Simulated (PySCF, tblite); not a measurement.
# C₄H₁₁BrGe₂: geometry, infrared bands and NMR shifts

Aim: predict the infrared bands and NMR shifts of C₄H₁₁BrGe₂ (`BrC[CH2][GeH]1[CH2][GeH2][CH2]1`).

Computed with tblite 0.8.0 and PySCF 2.14.0, with density-fitted response routines of our own, on a single molecule in the gas phase. Atoms are numbered from 0 throughout.

### 1 The molecule as given

18 atoms, charge 0, multiplicity 1; geometry from: force field or distance geometry start.

Bonds of the start (Å): Br0–C1 1.93, C1–C2 1.54, C2–Ge3 1.91, Ge3–C4 1.90, C4–Ge5 1.94, Ge5–C6 1.92, C6–Ge3 1.95, C1–H7 1.14, C1–H8 1.09, C2–H9 1.10, C2–H10 1.11, Ge3–H11 1.56, C4–H12 1.13, C4–H13 1.11, Ge5–H14 1.54, Ge5–H15 1.56, C6–H16 1.10, C6–H17 1.10.

### 2 Optimising the geometry with GFN2-xTB

The job: settings as JSON, then the geometry in Å.

```
{"job": {"kind": "relax", "xc": "GFN2-xTB", "basis": "xTB"}, "charge": 0, "multiplicity": 1}
Br    -2.736300     2.152200     0.081700
C     -2.727700     0.223000     0.160400
C     -1.654300    -0.376000    -0.759900
Ge     0.005800     0.360700    -0.161300
C      1.340600     0.794400    -1.443000
Ge     2.623400    -0.223400    -0.394700
C      1.146200    -1.089900     0.468500
H     -2.503900    -0.095400     1.236900
H     -3.700000    -0.199100    -0.088400
H     -1.938900    -0.129500    -1.796400
H     -1.674000    -1.474200    -0.575000
H     -0.202900     1.496000     0.886700
H      1.683500     1.866000    -1.428000
H      1.277000     0.341000    -2.451000
H      3.481900    -1.111500    -1.318700
H      3.420100     0.604400     0.664400
H      0.928000    -2.093100     0.074700
H      1.222700    -1.039200     1.566700
```

Run with:

```sh
$ OMP_NUM_THREADS=1 python probes_run.py task.json out
```

One launch serves the whole session: the jobs run in the order shown.

What it wrote:

```text
step      E/eV     max force
  0    -599.12997    2.659
  1    -599.41598    0.880
  2    -599.54434    1.038
  3    -599.64351    0.818
  4    -599.74909    0.659
  5    -599.79889    0.488
  6    -599.82886    0.432
  7    -599.84402    0.276
  8    -599.85975    0.307
  9    -599.87308    0.269
 10    -599.88284    0.275
 11    -599.89127    0.244
 12    -599.90143    0.266
 13    -599.91249    0.286
 14    -599.92143    0.246
 15    -599.92677    0.158
 16    -599.92977    0.144
 17    -599.93226    0.144
 18    -599.93511    0.158
 19    -599.93798    0.166
 20    -599.94036    0.136
 21    -599.94204    0.103
 22    -599.94314    0.084
 23    -599.94405    0.081
 24    -599.94497    0.076
 25    -599.94581    0.073
 26    -599.94643    0.064
 27    -599.94689    0.062
 28    -599.94737    0.053
 29    -599.94796    0.065
 30    -599.94853    0.051
 31    -599.94891    0.043
 32    -599.94919    0.039
 33    -599.94955    0.061
 34    -599.95019    0.086
 35    -599.95124    0.108
 36    -599.95253    0.114
 37    -599.95358    0.087
 38    -599.95427    0.057
 39    -599.95481    0.058
 40    -599.95536    0.059
 41    -599.95592    0.065
 42    -599.95650    0.075
 43    -599.95721    0.077
 44    -599.95813    0.088
 45    -599.95911    0.084
 46    -599.95988    0.065
 47    -599.96041    0.047
 48    -599.96088    0.060
 49    -599.96142    0.065
 50    -599.96200    0.076
 51    -599.96257    0.062
 52    -599.96314    0.062
 53    -599.96379    0.067
 54    -599.96455    0.070
 55    -599.96535    0.077
 56    -599.96609    0.053
 57    -599.96674    0.059
 58    -599.96733    0.059
 59    -599.96794    0.058
 60    -599.96858    0.056
 61    -599.96930    0.072
 62    -599.97017    0.091
 63    -599.97130    0.102
 64    -599.97275    0.125
 65    -599.97443    0.119
 66    -599.97601    0.111
 67    -599.97489    0.202
 68    -599.97806    0.101
 69    -599.97865    0.077
 70    -599.97984    0.075
 71    -599.98056    0.091
 72    -599.98238    0.126
 73    -599.98404    0.121
 74    -599.98642    0.130
 75    -599.98833    0.137
 76    -599.99084    0.123
 77    -599.99086    0.228
 78    -599.99586    0.166
 79    -599.99827    0.139
 80    -600.00280    0.142
 81    -600.00491    0.112
 82    -600.00734    0.110
 83    -600.01753    0.246
 84    -600.02074    0.237
 85    -600.02486    0.171
 86    -600.02692    0.134
 87    -600.02944    0.120
 88    -600.03258    0.103
 89    -600.03581    0.128
 90    -600.04045    0.117
 91    -600.04292    0.095
 92    -600.04440    0.099
 93    -600.04531    0.089
 94    -600.04661    0.089
 95    -600.04862    0.108
 96    -600.05047    0.090
 97    -600.05191    0.074
 98    -600.05273    0.070
 99    -600.05337    0.058
100    -600.05421    0.062
101    -600.05508    0.055
102    -600.05573    0.056
103    -600.05612    0.061
104    -600.05636    0.030
105    -600.05654    0.034
106    -600.05669    0.024
107    -600.05680    0.027
108    -600.05688    0.026
109    -600.05696    0.019
110    -600.05701    0.019
111    -600.05705    0.013
112    -600.05708    0.014
113    -600.05711    0.013
114    -600.05714    0.011
115    -600.05716    0.008
```

Relaxation path: (not every step is listed)

```
step  energy from step 0 (eV)  largest force (eV/Å)
   0                   0.0000                2.6592
   1                  -0.2860                0.8797
   2                  -0.4144                1.0385
   3                  -0.5135                0.8181
   4                  -0.6191                0.6591
   5                  -0.6689                0.4875
   6                  -0.6989                0.4324
   7                  -0.7141                0.2765
   8                  -0.7298                0.3069
  18                  -0.8051                0.1578
  28                  -0.8174                0.0528
  38                  -0.8243                0.0572
  48                  -0.8309                0.0600
  58                  -0.8374                0.0591
  68                  -0.8481                0.1008
  78                  -0.8659                0.1659
  88                  -0.9026                0.1035
  98                  -0.9228                0.0697
 108                  -0.9269                0.0259
 110                  -0.9270                0.0192
 111                  -0.9271                0.0128
 112                  -0.9271                0.0137
 113                  -0.9271                0.0127
 114                  -0.9272                0.0114
 115                  -0.9272                0.0078
```

Distances of close pairs at the start and the end, largest changes first:

```
   bond  before (Å)  after (Å)  change (Å)
Ge3–Ge5       2.692      2.822      +0.130
 Ge3–C4       1.901      2.001      +0.100
 C2–Ge3       1.912      2.005      +0.093
 Ge5–C6       1.918      1.992      +0.074
  C1–H7       1.145      1.090      -0.055
 Ge3–C6       1.950      2.003      +0.054
Ge5–H15       1.563      1.511      -0.051
 C4–Ge5       1.944      1.993      +0.048
```

The next job starts from the end point, and lists it.

### 3 Harmonic vibrations with GFN2-xTB

The job: settings as JSON, then the geometry in Å.

```
{"job": {"kind": "ir", "xc": "GFN2-xTB", "basis": "xTB"}, "charge": 0, "multiplicity": 1}
Br    -2.390493     2.060535    -0.988631
C     -2.819624     0.280285    -0.327625
C     -1.614662    -0.620661    -0.433118
Ge     0.014722     0.244742     0.352668
C      1.192182     1.151533    -0.986521
Ge     2.536855    -0.305481    -0.786972
C      1.479561    -1.072131     0.717366
H     -3.123442     0.418557     0.709522
H     -3.668193    -0.073848    -0.914034
H     -1.407343    -0.851987    -1.480071
H     -1.837563    -1.564067     0.068577
H     -0.405641     1.085311     1.559080
H      1.545926     2.125221    -0.658264
H      0.762390     1.274993    -1.976674
H      2.625635    -1.218822    -1.984880
H      3.944557     0.133303    -0.455610
H      1.209584    -2.119768     0.619264
H      1.946789    -0.941398     1.689505
```

What it wrote:

```text
mode    cm-1     km/mol
  1      31.5      0.16
  2      40.6      2.04
  3      62.9      1.41
  4     117.5      1.92
  5     126.7      0.50
  6     185.5      2.24
  7     238.9      0.43
  8     327.1      1.85
  9     378.4     23.85
 10     459.7      1.17
 11     497.6      2.21
 12     508.7     15.18
 13     539.1    129.41
 14     549.3      2.12
 15     560.1     23.92
 16     578.5      3.97
 17     616.3     41.86
 18     648.0     25.72
 19     653.0     94.83
 20     683.9    207.28
 21     695.9    316.89
 22     754.2    110.95
 23     817.1    260.23
 24     893.7     12.24
 25     919.4      3.82
 26     929.8      2.60
 27    1028.7      5.35
 28    1033.3     28.77
 29    1043.5     26.86
 30    1093.6      5.92
 31    1147.5     31.05
 32    1252.4      8.47
 33    1263.3     41.98
 34    1414.5      1.85
 35    1424.4      3.44
 36    1442.5      5.47
 37    1457.0      0.39
 38    1802.2    518.64
 39    1878.5    406.66
 40    1963.3    544.88
 41    2952.9     31.88
 42    2965.2      9.38
 43    2975.9     19.18
 44    2989.5     14.62
 45    2993.5      1.85
 46    2995.7     54.96
 47    2998.7      0.57
 48    3001.4     34.34
```

Which atoms move in the most intense modes:

```
cm⁻¹  km/mol                                  atoms
 539   129.4    C4 23 %, C6 22 %, Ge3 13 %, C2 11 %
 684   207.3  C4 20 %, H11 19 %, H12 15 %, H13 13 %
 696   316.9            H11 36 %, H15 24 %, C6 14 %
 754   111.0             H10 31 %, C2 23 %, H9 15 %
 817   260.2                     H14 48 %, H15 48 %
1802   518.6                               H11 98 %
1878   406.7                     H15 61 %, H14 38 %
1963   544.9                     H14 60 %, H15 38 %
```

### 4 NMR shieldings: PBE0/pcSseg-1

Same as in step 3 but for these lines:

```diff
@@ -1,2 +1,2 @@
-{"job": {"kind": "ir", "xc": "GFN2-xTB", "basis": "xTB"}, "charge": 0, "multiplicity": 1}
+{"job": {"kind": "nmr", "xc": "PBE0", "basis": "pcSseg-1"}, "charge": 0, "multiplicity": 1}
 Br    -2.390493     2.060535    -0.988631
```

With the program's defaults for keys left out, this is: GIAO PBE0/pcSseg-1 NMR shielding, non-relativistic, gas phase.

What it wrote:

```text
coarse grid: 70080 points
cycle   1  E = -6885.3040021262  dE = -2.038e+00  |g| = 1.437e+00  |ddm| = 4.093e+00
cycle   2  E = -6885.2221974582  dE =  8.180e-02  |g| = 1.387e+00  |ddm| = 1.404e+00
cycle   3  E = -6885.4397014603  dE = -2.175e-01  |g| = 2.185e-01  |ddm| = 9.832e-01
cycle   4  E = -6885.4480390683  dE = -8.338e-03  |g| = 6.150e-02  |ddm| = 2.095e-01
cycle   5  E = -6885.4488604613  dE = -8.214e-04  |g| = 1.373e-02  |ddm| = 6.388e-02
cycle   6  E = -6885.4489021389  dE = -4.168e-05  |g| = 2.616e-03  |ddm| = 1.467e-02
cycle   7  E = -6885.4489034481  dE = -1.309e-06  |g| = 1.361e-03  |ddm| = 3.595e-03
final grid: 143080 points
cycle   8  E = -6885.4489842863  dE =  4.854e-07  |g| = 1.978e-03  |ddm| = 3.821e-03
cycle   9  E = -6885.4489829151  dE =  1.371e-06  |g| = 3.021e-03  |ddm| = 4.532e-03
cycle  10  E = -6885.4489852821  dE = -2.367e-06  |g| = 1.172e-04  |ddm| = 2.804e-03
cycle  11  E = -6885.4489852850  dE = -2.930e-09  |g| = 1.250e-05  |ddm| = 1.138e-04
cycle  12  E = -6885.4489852850  dE = -4.275e-11  |g| = 5.861e-06  |ddm| = 1.968e-05
converged SCF energy = -6885.4489852850

GIAO shielding tensors (ppm)
atom      isotropic    diamagn.    paramagn.     s11        s22        s33       span
  0 Br    2282.451    3124.341    -841.890   1813.080   2114.166   2920.108   1107.029
  1 C      140.705     244.535    -103.830    106.649    146.878    168.588     61.938
  2 C      158.526     251.016     -92.490    132.904    163.823    178.850     45.946
  3 Ge    1351.104    2754.482   -1403.378   1288.865   1364.813   1399.635    110.770
  4 C      172.631     252.422     -79.792    132.391    184.530    200.971     68.580
  5 Ge    1452.606    2755.423   -1302.817   1351.282   1427.522   1579.015    227.733
  6 C      180.930     252.830     -71.900    147.857    192.737    202.197     54.339
  7 H       27.930      28.550      -0.620     21.841     26.831     35.118     13.277
  8 H       27.659      27.056       0.603     20.101     26.718     36.157     16.056
  9 H       29.594      31.701      -2.107     25.428     29.559     33.796      8.369
 10 H       30.237      31.361      -1.123     23.978     28.899     37.835     13.856
 11 H       26.222      29.640      -3.418     19.160     23.223     36.283     17.123
 12 H       30.038      30.391      -0.353     25.010     28.445     36.659     11.649
 13 H       30.399      30.807      -0.408     24.294     29.621     37.281     12.987
 14 H       26.992      29.039      -2.047     20.981     21.827     38.168     17.187
 15 H       26.914      28.624      -1.710     20.606     21.002     39.133     18.527
 16 H       30.910      31.211      -0.302     25.522     27.876     39.331     13.809
 17 H       30.491      30.616      -0.125     25.480     27.417     38.575     13.095
```

Wall time 98 s (1 thread of Arm Neoverse V1, shared host); peak memory 1.2 GiB.

Shifts follow as δ = σ(reference) − σ, with reference shieldings (ppm) from runs at the same level and on the same kind of geometry: ¹H TMS 31.72, ¹³C TMS 186.9, ⁷³Ge GeMe4 1331, ⁷⁹Br HBr 2622. The references are single molecules in the gas phase. Atoms listed in one row are averaged.

```
   atoms                                                  environment  σ (ppm)  δ (ppm)
      C1                                         sp3 CH2 bonded to Br    140.7     46.2
      C2                                         sp3 CH2 bonded to Ge    158.5     28.4
  C4, C6                                       sp3 CH2 bonded to 2 Ge    176.8     10.1
     H11  hydrogen on a germanium bonded to 3 C, in a 4-membered ring    26.22     5.49
     H15  hydrogen on a germanium bonded to 2 C, in a 4-membered ring    26.91     4.80
     H14  hydrogen on a germanium bonded to 2 C, in a 4-membered ring    26.99     4.72
  H7, H8                          hydrogen on an sp3 CH2 bonded to Br    27.79     3.92
 H9, H10                          hydrogen on an sp3 CH2 bonded to Ge    29.92     1.80
H12, H17                        hydrogen on an sp3 CH2 bonded to 2 Ge    30.26     1.45
H13, H16                        hydrogen on an sp3 CH2 bonded to 2 Ge    30.65     1.06
     Br0                                          bromine bonded to C     2282      340
     Ge3             germanium bonded to 3 C, H, in a 4-membered ring     1351      -20
     Ge5           germanium bonded to 2 C, 2 H, in a 4-membered ring     1453     -122
```

Charges from the same density, by scheme (e):

```
 atoms  Mulliken    IAO  Hirshfeld  ESP fit
   Br0     -0.19  -0.06      -0.02    -0.11
    C1     -0.17  -0.27      -0.05    -0.43
    C2     -0.48  -0.50      -0.16    -0.14
   Ge3      0.58   0.75       0.35     0.55
C4, C6     -0.68  -0.76      -0.25    -0.56
   Ge5      0.41   0.62       0.33     0.44
```

Mayer bond orders: Br0–C1 0.98, C1–C2 1.02, C2–Ge3 0.90, Ge3–C4 0.94, C4–Ge5 0.93, Ge5–C6 0.92, C6–Ge3 0.93.

Ring of atoms Ge3, C4, Ge5, C6: NICS(0) -0.4, NICS(1) -0.6, NICS(1)zz 7.4 ppm (means of both faces).

Orbitals, density, ELF and potential are computed afterwards from the orbital file.

Frontier orbitals at PBE0/pcSseg-1, with the share of their density that lies nearest to each atom:

```
orbital  energy (eV)                                     lies on
   HOMO        -7.47  C4 21 %; C6 13 %; Ge3, Ge5 about 10 % each
   LUMO        -0.03    Br0 38 %; C1 25 %; H7, H8 about 7 % each
```

ELF in a plane through or near 6 of the atoms.

Values, 10 rows by 14 columns:
```
0.00 0.00 0.00 0.00 0.00 0.00 0.00 0.00 0.00 0.00 0.00 0.00 0.00 0.00
0.00 0.00 0.00 0.00 0.00 0.00 0.01 0.00 0.01 0.17 0.20 0.02 0.00 0.00
0.00 0.00 0.00 0.00 0.05 0.14 0.92 0.09 0.36 0.85 0.84 0.55 0.00 0.00
0.00 0.00 0.29 0.19 0.34 0.62 0.97 0.25 0.29 0.80 0.75 0.32 0.00 0.00
0.00 0.06 0.93 0.78 0.28 0.65 0.53 0.14 0.05 0.26 0.45 0.31 0.00 0.00
0.00 0.03 0.66 0.48 0.65 0.22 0.11 0.45 0.55 0.88 0.91 0.99 0.08 0.00
0.00 0.00 0.01 0.07 0.49 0.60 0.31 0.14 0.82 0.83 0.06 0.11 0.00 0.00
0.00 0.00 0.00 0.01 0.18 0.99 0.92 0.01 0.93 0.97 0.01 0.00 0.00 0.00
0.00 0.00 0.00 0.00 0.02 0.53 0.27 0.00 0.00 0.00 0.00 0.00 0.00 0.00
0.00 0.00 0.00 0.00 0.00 0.00 0.00 0.00 0.00 0.00 0.00 0.00 0.00 0.00
```
The map spans 13.0 Å across and 9.6 Å up, centred on the molecule. Atoms in the plane (x, y in Å): C2 (1.5, -0.6), Ge5 (-2.6, 0.2), H8 (3.6, 0.0), H10 (1.7, -1.7), H13 (-0.7, 2.0), H16 (-1.4, -2.2).

On the surface of density 0.002 e/bohr³ the electrostatic potential runs from -0.63 V near Br0 to 1.00 V near H8.

### 5 Summary of results

| quantity | value |
| --- | --- |
| strongest single infrared mode (GFN2-xTB) | 1963 cm⁻¹, 545 km/mol |
| zero-point energy (GFN2-xTB) | 80.0 kcal/mol |
| ¹³C shifts against TMS (PBE0/pcSseg-1, means over atoms taken as alike) | 46.2, 28.4, 10.1 ppm |
| ¹H shifts against TMS (PBE0/pcSseg-1, means over atoms taken as alike) | 5.49, 4.80, 4.72, 3.92, 1.80, 1.45, 1.06 ppm |
| ⁷⁹Br shifts against HBr (PBE0/pcSseg-1) | 340 ppm |
| ⁷³Ge shifts against GeMe4 (PBE0/pcSseg-1) | -20, -122 ppm |
| surface potential, least and greatest | -0.63 V and 1.00 V |

In words: Over 115 steps the energy fell by 0.927 eV; of the close pairs, Ge3–Ge5 changed most, 2.692 to 2.822 Å. All 48 modes are real, so the xTB geometry is a minimum. The strongest single mode, at 1963 cm⁻¹, moves mainly H14 and H15. Unscaled tight-binding wavenumbers are off by several per cent, some by more. Its intensities can rank the bands wrongly. C1 stands next to heavy halogen, whose spin-orbit shielding this run leaves out, so the computed shift lies too far downfield, most of all for carbon beside Br or I. At PBE0/pcSseg-1: The widest tensor belongs to Br0: span 1107 ppm, with a paramagnetic part of -842 ppm. Spin-orbit coupling is left out, which matters for shieldings and couplings at and beside the heavy atoms.
